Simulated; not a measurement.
# Shell filling in a jellium sphere with rs = 4.11 bohr, N = 1 to 6

Which level does each new electron take in a jellium sphere with rs = 4.11 bohr, and at which counts is the cluster hardest to charge further? Each count tries a few candidate levels and keeps the lowest. The background charge grows with the count, so each cluster is neutral; its cation and anion are computed too.

Method: non-relativistic spin-polarised Kohn-Sham, LDA (Slater exchange, Perdew-Wang correlation), spherically averaged shells; computed with a radial solver, version 2.

## (1) The model

```
well                     : a jellium sphere with rs = 4.11 bohr
functional               : LDA (Slater exchange, Perdew-Wang correlation)
levels                   : named by radial order: 1s, 1p, 1d, 2s, 1f and so on
units                    : hartree and bohr; summary energies in eV
configuration carried in : none
```

## (2) N = 1

Trying: add 1s up. Settings:

```ini
kind = jellium
xc = PW
rs = 4.11  # bohr
electrons = 1
background = 1  # e
configuration = 1s(up 1, down 0)
```

Command:

```
$ python run_model.py task.json out
```

task.json names the series; the program runs every candidate in turn, and a move starts from the lowest state found so far. In the records, mag is the spin moment and err the last SCF error.

The program writes no log. Results of the run, from its result record (rounded, main fields):

```text
{
  "status": "converged",
  "energy_total [hartree]": -0.045980026,
  "energy_kinetic [hartree]": 0.06634413,
  "energy_external [hartree]": -0.2618204,
  "energy_hartree [hartree]": 0.1198789,
  "energy_xc [hartree]": -0.1163681,
  "energy_background [hartree]": 0.1459854,
  "orbitals [level, occupation, hartree, mean radius in bohr]": [
    ["1s up", 1, -0.108686, 3.78998]
  ],
  "r2_mean [bohr^2]": 17.47505,
  "mag [bohr magneton]": 1,
  "err": 1.9e-10,
  "spill_out [electrons]": 0.3757868
}
```

Lowest: 1s(up 1, down 0).

## (3) N = 2

Trying: add 1s down. Settings:

```ini
kind = jellium
xc = PW
rs = 4.11  # bohr
electrons = 2
background = 2  # e
configuration = 1s2
```

The program writes no log. Results of the run, from its result record (rounded, main fields):

```text
{
  "status": "converged",
  "energy_total [hartree]": -0.123644721,
  "energy_kinetic [hartree]": 0.1074439,
  "energy_external [hartree]": -0.884879,
  "energy_hartree [hartree]": 0.4284726,
  "energy_xc [hartree]": -0.238157,
  "energy_background [hartree]": 0.4634748,
  "orbitals [level, occupation, hartree, mean radius in bohr]": [
    ["1s up", 1, -0.114955, 4.21805],
    ["1s down", 1, -0.114955, 4.21805]
  ],
  "r2_mean [bohr^2]": 21.17477,
  "mag [bohr magneton]": 0,
  "err": 1.4e-10,
  "spill_out [electrons]": 0.5399095,
  "alpha [bohr^3]": 223.6333
}
```

Trying: add 1p up. Changed: configuration = 1s(up 1, down 0) 1p(up 1, down 0).

Result:

```text
{
  "status": "converged",
  "energy_total [hartree]": -0.068293948,
  "energy_kinetic [hartree]": 0.1521308,
  "energy_external [hartree]": -0.8307575,
  "energy_hartree [hartree]": 0.3795173,
  "energy_xc [hartree]": -0.2326593,
  "energy_background [hartree]": 0.4634748,
  "orbitals [level, occupation, hartree, mean radius in bohr]": [
    ["1s up", 1, -0.153678, 3.90792],
    ["1p up", 1, -0.0717376, 5.6353]
  ],
  "r2_mean [bohr^2]": 27.22165,
  "mag [bohr magneton]": 2,
  "err": 5.7e-11,
  "spill_out [electrons]": 0.7469614
}
```

The cation, at the same background. Changed: electrons = 1, configuration = 1s(up 0, down 1).

Result:

```text
{
  "status": "converged",
  "energy_total [hartree]": 0.0661997999,
  "energy_kinetic [hartree]": 0.08110286,
  "energy_external [hartree]": -0.4826235,
  "energy_hartree [hartree]": 0.1316069,
  "energy_xc [hartree]": -0.1273612,
  "energy_background [hartree]": 0.4634748,
  "orbitals [level, occupation, hartree, mean radius in bohr]": [
    ["1s down", 1, -0.305762, 3.42763]
  ],
  "r2_mean [bohr^2]": 13.92853,
  "mag [bohr magneton]": -1,
  "err": 2.2e-10,
  "spill_out [electrons]": 0.1212524
}
```

The anion, at the same background (1s2 1p(up 1, down 0)): an occupied level came out unbound, so its energy isn't used.

| candidate | configuration | above the lowest (eV) |
| --- | --- | --- |
| add 1s down | 1s2 | lowest |
| add 1p up | 1s(up 1, down 0) 1p(up 1, down 0) | 1.51 |

The series goes on from 1s2.

## (4) 3 electrons

Trying: add 1p up. Settings:

```ini
kind = jellium
xc = PW
rs = 4.11  # bohr
electrons = 3
background = 3  # e
configuration = 1s2 1p(up 1, down 0)
```

The program writes no log. Results of the run, from its result record (rounded, main fields):

```text
{
  "status": "converged",
  "energy_total [hartree]": -0.16267883,
  "energy_kinetic [hartree]": 0.1807969,
  "energy_external [hartree]": -1.726551,
  "energy_hartree [hartree]": 0.8275192,
  "energy_xc [hartree]": -0.3554294,
  "energy_background [hartree]": 0.9109856,
  "orbitals [level, occupation, hartree, mean radius in bohr]": [
    ["1s up", 1, -0.143201, 4.41336],
    ["1p up", 1, -0.0776577, 5.90981],
    ["1s down", 1, -0.132159, 4.3912]
  ],
  "r2_mean [bohr^2]": 28.28758,
  "mag [bohr magneton]": 1,
  "err": 4.2e-10,
  "spill_out [electrons]": 0.8318953
}
```

Trying: add 2s up. Changed: configuration = 1s2 2s(up 1, down 0).

Result:

```text
{
  "status": "converged",
  "energy_total [hartree]": -0.110020231,
  "energy_kinetic [hartree]": 0.1662195,
  "energy_external [hartree]": -1.599168,
  "energy_hartree [hartree]": 0.7281342,
  "energy_xc [hartree]": -0.3161914,
  "energy_background [hartree]": 0.9109856,
  "orbitals [level, occupation, hartree, mean radius in bohr]": [
    ["1s up", 1, -0.172148, 4.19995],
    ["2s up", 1, -0.0492237, 9.19572],
    ["1s down", 1, -0.166646, 4.25092]
  ],
  "r2_mean [bohr^2]": 47.05295,
  "mag [bohr magneton]": 1,
  "err": 2.9e-11,
  "spill_out [electrons]": 1.164217
}
```

The cation, at the same background. Changed: electrons = 2, configuration = 1s2.

Result:

```text
{
  "status": "converged",
  "energy_total [hartree]": -0.0249456055,
  "energy_kinetic [hartree]": 0.1218421,
  "energy_external [hartree]": -1.258676,
  "energy_hartree [hartree]": 0.4509595,
  "energy_xc [hartree]": -0.2500566,
  "energy_background [hartree]": 0.9109856,
  "orbitals [level, occupation, hartree, mean radius in bohr]": [
    ["1s up", 1, -0.279906, 3.98939],
    ["1s down", 1, -0.279906, 3.98939]
  ],
  "r2_mean [bohr^2]": 18.59259,
  "mag [bohr magneton]": 0,
  "err": 6.3e-10,
  "spill_out [electrons]": 0.2419412
}
```

The anion, at the same background (1s2 1p(up 2, down 0)): an occupied level came out unbound, so its energy isn't used.

| candidate | configuration | above the lowest (eV) |
| --- | --- | --- |
| add 1p up | 1s2 1p(up 1, down 0) | lowest |
| add 2s up | 1s2 2s(up 1, down 0) | 1.43 |

Kept: 1s2 1p(up 1, down 0).

From the same record, its empty bound levels (hartree) and its density (bohr, e/bohr³):

```text
empty: [["1d up", -0.015579], ["2s up", -0.021672], ["1p down", -0.066378], ["1d down", -0.008105], ["2s down", -0.01739]]
r: [0.2127, 0.7473, 1.282, 1.817, 2.351, 2.886, 3.42, 3.955, 4.489, 5.024, 5.559, 6.093, 6.628, 7.162, 7.697, 8.232, 8.766, 9.301, 9.835, 10.37]
n: [0.005384, 0.005323, 0.005186, 0.004958, 0.004629, 0.004191, 0.003658, 0.003057, 0.002437, 0.001846, 0.00133, 0.0009168, 0.0006101, 0.0003962, 0.0002522, 0.0001584, 9.848e-05, 6.07e-05, 3.723e-05, 2.272e-05]
```

## (5) N = 4

Trying: add 1p up. Settings:

```ini
kind = jellium
xc = PW
rs = 4.11  # bohr
electrons = 4
background = 4  # e
configuration = 1s2 1p(up 2, down 0)
```

The program writes no log. Results of the run, from its result record (rounded, main fields):

```text
{
  "status": "converged",
  "energy_total [hartree]": -0.22454748,
  "energy_kinetic [hartree]": 0.2519589,
  "energy_external [hartree]": -2.817896,
  "energy_hartree [hartree]": 1.360034,
  "energy_xc [hartree]": -0.4900846,
  "energy_background [hartree]": 1.471441,
  "orbitals [level, occupation, hartree, mean radius in bohr]": [
    ["1s up", 1, -0.155865, 4.63996],
    ["1p up", 2, -0.0960442, 5.94242],
    ["1s down", 1, -0.136385, 4.6305]
  ],
  "r2_mean [bohr^2]": 32.15169,
  "mag [bohr magneton]": 2,
  "err": 4.7e-11,
  "spill_out [electrons]": 1.00145
}
```

Trying: add 1p down. Changed: configuration = 1s2 1p(up 1, down 1).

Result:

```text
{
  "status": "converged",
  "energy_total [hartree]": -0.215014667,
  "energy_kinetic [hartree]": 0.2481994,
  "energy_external [hartree]": -2.809588,
  "energy_hartree [hartree]": 1.352543,
  "energy_xc [hartree]": -0.4776099,
  "energy_background [hartree]": 1.471441,
  "orbitals [level, occupation, hartree, mean radius in bohr]": [
    ["1s up", 1, -0.14919, 4.62697],
    ["1p up", 1, -0.0891989, 6.01483],
    ["1s down", 1, -0.14919, 4.62697],
    ["1p down", 1, -0.0891989, 6.01483]
  ],
  "r2_mean [bohr^2]": 32.64322,
  "mag [bohr magneton]": 0,
  "err": 1.7e-09,
  "spill_out [electrons]": 1.026415
}
```

Trying: add 2s up. Changed: configuration = 1s2 1p(up 1, down 0) 2s(up 1, down 0).

Result:

```text
{
  "status": "converged",
  "energy_total [hartree]": -0.160655478,
  "energy_kinetic [hartree]": 0.2480667,
  "energy_external [hartree]": -2.687251,
  "energy_hartree [hartree]": 1.255143,
  "energy_xc [hartree]": -0.4480555,
  "energy_background [hartree]": 1.471441,
  "orbitals [level, occupation, hartree, mean radius in bohr]": [
    ["1s up", 1, -0.179864, 4.49216],
    ["1p up", 1, -0.116305, 5.87964],
    ["2s up", 1, -0.0531921, 8.50415],
    ["1s down", 1, -0.163009, 4.56829]
  ],
  "r2_mean [bohr^2]": 43.30617,
  "mag [bohr magneton]": 2,
  "err": 2.1e-10,
  "spill_out [electrons]": 1.374646
}
```

Trying: move 1p up to 1p down: the same state as a run above.

The cation, at the same background. Changed: electrons = 3, configuration = 1s2 1p(up 1, down 0).

Result:

```text
{
  "status": "converged",
  "energy_total [hartree]": -0.0677152438,
  "energy_kinetic [hartree]": 0.203033,
  "energy_external [hartree]": -2.23513,
  "energy_hartree [hartree]": 0.8646352,
  "energy_xc [hartree]": -0.3716944,
  "energy_background [hartree]": 1.471441,
  "orbitals [level, occupation, hartree, mean radius in bohr]": [
    ["1s up", 1, -0.289508, 4.30038],
    ["1p up", 1, -0.219743, 5.43808],
    ["1s down", 1, -0.277074, 4.2808]
  ],
  "r2_mean [bohr^2]": 25.11866,
  "mag [bohr magneton]": 1,
  "err": 6.6e-10,
  "spill_out [electrons]": 0.4507891
}
```

The anion, at the same background (1s2 1p(up 3, down 0)): an occupied level came out unbound, so its energy isn't used.

| candidate | configuration | above the lowest (eV) |
| --- | --- | --- |
| add 1p up | 1s2 1p(up 2, down 0) | lowest |
| add 1p down | 1s2 1p(up 1, down 1) | 0.259 |
| add 2s up | 1s2 1p(up 1, down 0) 2s(up 1, down 0) | 1.74 |
| move 1p up to 1p down | 1s2 1p(up 1, down 1) | 0.259 |

Lowest: 1s2 1p(up 2, down 0).

## (6) N = 5

Trying: add 1p up. Settings:

```ini
kind = jellium
xc = PW
rs = 4.11  # bohr
electrons = 5
background = 5  # e
configuration = 1s2 1p(up 3, down 0)
```

The program writes no log. Results of the run, from its result record (rounded, main fields):

```text
{
  "status": "converged",
  "energy_total [hartree]": -0.302370976,
  "energy_kinetic [hartree]": 0.3157154,
  "energy_external [hartree]": -4.12697,
  "energy_hartree [hartree]": 2.006915,
  "energy_xc [hartree]": -0.6323502,
  "energy_background [hartree]": 2.13432,
  "orbitals [level, occupation, hartree, mean radius in bohr]": [
    ["1s up", 1, -0.16228, 4.87265],
    ["1p up", 3, -0.107831, 6.07356],
    ["1s down", 1, -0.136569, 4.88443]
  ],
  "r2_mean [bohr^2]": 35.45211,
  "mag [bohr magneton]": 3,
  "err": 6.5e-11,
  "spill_out [electrons]": 1.120215
}
```

Trying: add 1p down. Changed: configuration = 1s2 1p(up 2, down 1).

Result:

```text
{
  "status": "converged",
  "energy_total [hartree]": -0.285799839,
  "energy_kinetic [hartree]": 0.3103444,
  "energy_external [hartree]": -4.113647,
  "energy_hartree [hartree]": 1.994644,
  "energy_xc [hartree]": -0.6114612,
  "energy_background [hartree]": 2.13432,
  "orbitals [level, occupation, hartree, mean radius in bohr]": [
    ["1s up", 1, -0.157884, 4.85838],
    ["1p up", 2, -0.103185, 6.11689],
    ["1s down", 1, -0.149466, 4.86574],
    ["1p down", 1, -0.0950338, 6.20031]
  ],
  "r2_mean [bohr^2]": 36.01402,
  "mag [bohr magneton]": 1,
  "err": 1.3e-10,
  "spill_out [electrons]": 1.157586
}
```

Trying: add 1d up. Changed: configuration = 1s2 1p(up 2, down 0) 1d(up 1, down 0).

Result:

```text
{
  "status": "converged",
  "energy_total [hartree]": -0.24057569,
  "energy_kinetic [hartree]": 0.3504263,
  "energy_external [hartree]": -4.059342,
  "energy_hartree [hartree]": 1.945109,
  "energy_xc [hartree]": -0.6110884,
  "energy_background [hartree]": 2.13432,
  "orbitals [level, occupation, hartree, mean radius in bohr]": [
    ["1s up", 1, -0.174067, 4.788],
    ["1p up", 2, -0.117724, 6.00857],
    ["1d up", 1, -0.0552498, 7.38856],
    ["1s down", 1, -0.151026, 4.7157]
  ],
  "r2_mean [bohr^2]": 38.39848,
  "mag [bohr magneton]": 3,
  "err": 1.8e-09,
  "spill_out [electrons]": 1.298492
}
```

The cation, at the same background. Changed: electrons = 4, configuration = 1s2 1p(up 2, down 0).

Result:

```text
{
  "status": "converged",
  "energy_total [hartree]": -0.134959418,
  "energy_kinetic [hartree]": 0.2751373,
  "energy_external [hartree]": -3.441559,
  "energy_hartree [hartree]": 1.404459,
  "energy_xc [hartree]": -0.5073158,
  "energy_background [hartree]": 2.13432,
  "orbitals [level, occupation, hartree, mean radius in bohr]": [
    ["1s up", 1, -0.290738, 4.57547],
    ["1p up", 2, -0.228931, 5.65192],
    ["1s down", 1, -0.269885, 4.56168]
  ],
  "r2_mean [bohr^2]": 29.56902,
  "mag [bohr magneton]": 2,
  "err": 1.5e-09,
  "spill_out [electrons]": 0.5910008
}
```

The anion, at the same background (1s2 1p(up 3, down 1)): an occupied level came out unbound, so its energy isn't used.

| candidate | configuration | above the lowest (eV) |
| --- | --- | --- |
| add 1p up | 1s2 1p(up 3, down 0) | lowest |
| add 1p down | 1s2 1p(up 2, down 1) | 0.451 |
| add 1d up | 1s2 1p(up 2, down 0) 1d(up 1, down 0) | 1.68 |

Kept: 1s2 1p(up 3, down 0).

## (7) N = 6

Trying: add 1p down. Settings:

```ini
kind = jellium
xc = PW
rs = 4.11  # bohr
electrons = 6
background = 6  # e
configuration = 1s2 1p(up 3, down 1)
```

The program writes no log. Results of the run, from its result record (rounded, main fields):

```text
{
  "status": "converged",
  "energy_total [hartree]": -0.369406979,
  "energy_kinetic [hartree]": 0.3662123,
  "energy_external [hartree]": -5.617228,
  "energy_hartree [hartree]": 2.741059,
  "energy_xc [hartree]": -0.7516488,
  "energy_background [hartree]": 2.892199,
  "orbitals [level, occupation, hartree, mean radius in bohr]": [
    ["1s up", 1, -0.162734, 5.08408],
    ["1p up", 3, -0.112667, 6.26651],
    ["1s down", 1, -0.147736, 5.10689],
    ["1p down", 1, -0.0982228, 6.41337]
  ],
  "r2_mean [bohr^2]": 39.11278,
  "mag [bohr magneton]": 2,
  "err": 7.4e-10,
  "spill_out [electrons]": 1.260375
}
```

Trying: add 1d up. Changed: configuration = 1s2 1p(up 3, down 0) 1d(up 1, down 0).

Result:

```text
{
  "status": "converged",
  "energy_total [hartree]": -0.332496024,
  "energy_kinetic [hartree]": 0.4100593,
  "energy_external [hartree]": -5.574264,
  "energy_hartree [hartree]": 2.700515,
  "energy_xc [hartree]": -0.7610061,
  "energy_background [hartree]": 2.892199,
  "orbitals [level, occupation, hartree, mean radius in bohr]": [
    ["1s up", 1, -0.17496, 5.02556],
    ["1p up", 3, -0.12371, 6.18143],
    ["1d up", 1, -0.0643108, 7.39326],
    ["1s down", 1, -0.146492, 4.97955]
  ],
  "r2_mean [bohr^2]": 40.52374,
  "mag [bohr magneton]": 4,
  "err": 1.8e-09,
  "spill_out [electrons]": 1.359826
}
```

Trying: add 2s up. Changed: configuration = 1s2 1p(up 3, down 0) 2s(up 1, down 0).

Result:

```text
{
  "status": "converged",
  "energy_total [hartree]": -0.319507597,
  "energy_kinetic [hartree]": 0.3830227,
  "energy_external [hartree]": -5.509899,
  "energy_hartree [hartree]": 2.652187,
  "energy_xc [hartree]": -0.7370179,
  "energy_background [hartree]": 2.892199,
  "orbitals [level, occupation, hartree, mean radius in bohr]": [
    ["1s up", 1, -0.181812, 5.029],
    ["1p up", 3, -0.130649, 6.20722],
    ["2s up", 1, -0.0591884, 7.90119],
    ["1s down", 1, -0.151628, 5.18412]
  ],
  "r2_mean [bohr^2]": 44.01991,
  "mag [bohr magneton]": 4,
  "err": 1.8e-10,
  "spill_out [electrons]": 1.582522
}
```

Trying: move 1p up to 1p down. Changed: configuration = 1s2 1p(up 2, down 2).

Result:

```text
{
  "status": "converged",
  "energy_total [hartree]": -0.362235169,
  "energy_kinetic [hartree]": 0.3642287,
  "energy_external [hartree]": -5.611973,
  "energy_hartree [hartree]": 2.736137,
  "energy_xc [hartree]": -0.7428263,
  "energy_background [hartree]": 2.892199,
  "orbitals [level, occupation, hartree, mean radius in bohr]": [
    ["1s up", 1, -0.156725, 5.08728],
    ["1p up", 2, -0.106764, 6.32332],
    ["1s down", 1, -0.156725, 5.08728],
    ["1p down", 2, -0.106764, 6.32332]
  ],
  "r2_mean [bohr^2]": 39.28014,
  "mag [bohr magneton]": 0,
  "err": 2.6e-10,
  "spill_out [electrons]": 1.274128
}
```

The cation, at the same background. Changed: electrons = 5, configuration = 1s2 1p(up 3, down 0).

Result:

```text
{
  "status": "converged",
  "energy_total [hartree]": -0.217481249,
  "energy_kinetic [hartree]": 0.3383337,
  "energy_external [hartree]": -4.854508,
  "energy_hartree [hartree]": 2.056259,
  "energy_xc [hartree]": -0.6497651,
  "energy_background [hartree]": 2.892199,
  "orbitals [level, occupation, hartree, mean radius in bohr]": [
    ["1s up", 1, -0.288937, 4.83225],
    ["1p up", 3, -0.23346, 5.86982],
    ["1s down", 1, -0.262046, 4.83311]
  ],
  "r2_mean [bohr^2]": 33.32233,
  "mag [bohr magneton]": 3,
  "err": 7.5e-10,
  "spill_out [electrons]": 0.7008396
}
```

The anion, at the same background. Changed: electrons = 7, configuration = 1s2 1p(up 3, down 2).

Result:

```text
{
  "status": "not_converged",
  "warnings": ["an occupied level is not bound"],
  "energy_total [hartree]": -0.417107017,
  "energy_kinetic [hartree]": 0.3767624,
  "energy_external [hartree]": -6.2916,
  "energy_hartree [hartree]": 3.452292,
  "energy_xc [hartree]": -0.84676,
  "energy_background [hartree]": 2.892199,
  "orbitals [level, occupation, hartree, mean radius in bohr]": [
    ["1s up", 1, -0.0511036, 5.3075],
    ["1p up", 3, -0.00535925, 6.77385],
    ["1s down", 1, -0.0446172, 5.33177],
    ["1p down", 2, 0.000611184, "-"]
  ],
  "r2_mean [bohr^2]": 46.53463,
  "mag [bohr magneton]": 1,
  "err": 7.9e-11,
  "spill_out [electrons]": 2.023824
}
```

This run's numbers aren't usable.

| candidate | configuration | above the lowest (eV) |
| --- | --- | --- |
| add 1p down | 1s2 1p(up 3, down 1) | lowest |
| add 1d up | 1s2 1p(up 3, down 0) 1d(up 1, down 0) | 1.00 |
| add 2s up | 1s2 1p(up 3, down 0) 2s(up 1, down 0) | 1.36 |
| move 1p up to 1p down | 1s2 1p(up 2, down 2) | 0.195 |

Lowest: 1s2 1p(up 3, down 1).

From the same record, its empty bound levels (hartree) and its density (bohr, e/bohr³):

```text
empty: [["1d up", -0.054928], ["2s up", -0.04238], ["1d down", -0.043323], ["2s down", -0.035534]]
r: [0.2502, 0.8788, 1.507, 2.136, 2.765, 3.393, 4.022, 4.65, 5.279, 5.908, 6.536, 7.165, 7.793, 8.422, 9.051, 9.679, 10.31, 10.94, 11.57, 12.19]
n: [0.002976, 0.003114, 0.003376, 0.003698, 0.003994, 0.004169, 0.004143, 0.003871, 0.00337, 0.002713, 0.002014, 0.001378, 0.0008791, 0.0005308, 0.0003081, 0.0001738, 9.553e-05, 5.169e-05, 2.761e-05, 1.475e-05]
```

## (8) The series side by side

| N | configuration | unpaired | E/N (eV) | ionisation (eV) | affinity (eV) | second difference (eV) | spill-out (e) |
| --- | --- | --- | --- | --- | --- | --- | --- |
| 1 | 1s(up 1, down 0) | 1 | -1.251 | - | - | - | 0.38 |
| 2 | 1s2 | 0 | -1.682 | 5.17 | - | 1.051 | 0.54 |
| 3 | 1s2 1p(up 1, down 0) | 1 | -1.476 | 3.75 | - | -0.621 | 0.83 |
| 4 | 1s2 1p(up 2, down 0) | 2 | -1.528 | 4.27 | - | -0.434 | 1.00 |
| 5 | 1s2 1p(up 3, down 0) | 3 | -1.646 | 4.56 | - | 0.294 | 1.12 |
| 6 | 1s2 1p(up 3, down 1) | 2 | -1.675 | 4.13 | - | - | 1.26 |

The second difference is E(N+1) + E(N-1) - 2E(N) of neutral clusters.

Density of N = 6:

r (bohr), 1000 × density and a bar:
```
     0.25       2.98 ######################
     1.19       3.23 #######################
     2.14       3.70 ###########################
     3.08       4.10 ##############################
     4.02       4.14 ##############################
     4.96       3.65 ##########################
     5.91       2.71 ####################
     6.85       1.68 ############
     7.79       0.88 ######
     8.74       0.41 ###
     9.68       0.17 #
    10.62       0.07 
    11.57       0.03 
    12.51       0.01
```

## (9) Results

| quantity | value |
| --- | --- |
| closed shells at N | 2 |
| largest second difference | 1.05 eV at N = 2 (of N = 2 to 5) |
| most unpaired electrons | 3 at N = 5 |
| ionisation energies | 3.75 to 5.17 eV |
| polarisability at N = 2 | 223.6 bohr³ |
| configuration at N = 6 | 1s2 1p(up 3, down 1) |

What this shows: All occupied shells are full at N = 2, and the second difference peaks there. Among the lowest states kept at each count, up to 3 electrons are unpaired (N = 5), since exchange favours parallel spins. The polarisability at N = 2 is 1.61 times the classical R³, since electrons spill past the background. The anion gave no bound, converged state at N = 2, 3, 4, 5 and 6; semilocal functionals bind extra electrons too weakly, through self-interaction. The ions keep the filling of the neutral cluster, less or plus one electron, without a search of their own. The model keeps every shell spherical, so real clusters and dots, which can deform, may order levels otherwise.
